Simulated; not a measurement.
**SiGeO (singlet): trial inputs and their diagnosis**

2 inputs are run for SiGeO (singlet) as typed; the log has to tell whether the result can be used and what must change.

The runs use an electronic-structure code, Gaussian basis; the settings change from run to run.

31 further runs of the same task are left out: 11 that didn't finish, 20 set aside as unsound or not needed. Runs told in other sessions of the task aren't counted.

**1. What is computed**

The geometry is a PBE0/def2-TZVP stationary point (not a proven minimum) of the parent state, kept for this charge and spin. No spin-orbit coupling is included. The filled d shell of Ge may be among the frozen orbitals whatever the setting's name suggests.

3 atoms, charge 0, spin multiplicity 1.

Atoms are counted from 1 here; the program's logs count them from 0.

Bond lengths: O1–Ge2 1.995 Å, O1–Si3 1.603 Å, Ge2–Si3 2.444 Å. Angles: Ge2–O1–Si3 84.8°, O1–Ge2–Si3 40.8°, O1–Si3–Ge2 54.4°.

**2. Try 1**

Contents of in.yaml:

```yaml
crystal:
  periodic: [false, false, false]
  atoms:
    - {symbol: O, position_ang: [0.000000, -1.021029, -0.856742]}
    - {symbol: Ge, position_ang: [0.000000, 0.072866, 0.811694]}
    - {symbol: Si, position_ang: [0.000000, 0.393187, -1.611297]}
basis:
  gaussian: {orbitals: cc-pVDZ}
magnetization: {spin_polarized: false}
correlation: {method: afqmc, electrons: valence}
scf: {omitted_lower_state_checks: [cluster_reference]}
```

Command:

```sh
dft run in.yaml --threads 1 --pin off --events-out ev --progress --plain --max-ram 2393MiB
```

Output:

```text
Error: YAML parse error: error: line 10 column 23: unknown variant `afqmc`, expected one of mp2, rpa, ccsd, ccsd_t, bccd, bccd_t, ccsdt, ccsdt_q, ccsdt_q_b, ccsdtq, fci, sc_nevpt2, fic_nevpt4_sd, fic_mrcisd_q, fic_mrcisd_q_relaxed
  --> <input>:10:23
   |
 8 |   gaussian: {orbitals: cc-pVDZ}
 9 | magnetization: {spin_polarized: false}
10 | correlation: {method: afqmc, electrons: valence}
   |                       ^ unknown variant `afqmc`, expected one of mp2, rpa, ccsd, ccsd_t, bccd, bccd_t, ccsdt, ccsdt_q, ccsdt_q_b, ccsdtq, fci, sc_nevpt2, fic_nevpt4_sd, fic_mrcisd_q, fic_mrcisd_q_relaxed
11 | scf: {omitted_lower_state_checks: [cluster_reference]}
   |
```

Run time: 0.03 s. Hardware: 1 thread of Arm Neoverse V1, shared host.

Diagnosis: The run was refused. The method's name isn't one that the program knows. Cure: name one from the list in the message.

**3. Try 2**

Contents of in.yaml:

```yaml
crystal:
  periodic: [false, false, false]
  atoms:
    - {symbol: O, position_ang: [0.000000, -1.021029, -0.856742]}
    - {symbol: Ge, position_ang: [0.000000, 0.072866, 0.811694]}
    - {symbol: Si, position_ang: [0.000000, 0.393187, -1.611297]}
basis:
  gaussian: {orbitals: def2-SVP}
magnetization: {spin_polarized: false, initial_magnetization: 1}
correlation: {method: ccsd, electrons: outside_noble_gas}
```

Same command.

Output:

```text
Error: a molecule whose nuclei and cores have a total charge of 54 cannot have a net charge of 0 together with 1 unpaired electrons
```

It took 0.03 s on 1 thread of Arm Neoverse V1, shared host.

What is wrong: The run was refused. The number of unpaired electrons doesn't fit the electron count. Fix: make charge and initial_magnetization agree.

**4. How the runs ended**

```csv
try,level,ended,cause,time
1,'afqmc'/cc-pVDZ,refused,the method's name isn't one that the program knows,0.03 s
2,CCSD on ROHF/def2-SVP,refused,the number of unpaired electrons doesn't fit the electron count,0.03 s
```

2 refused.
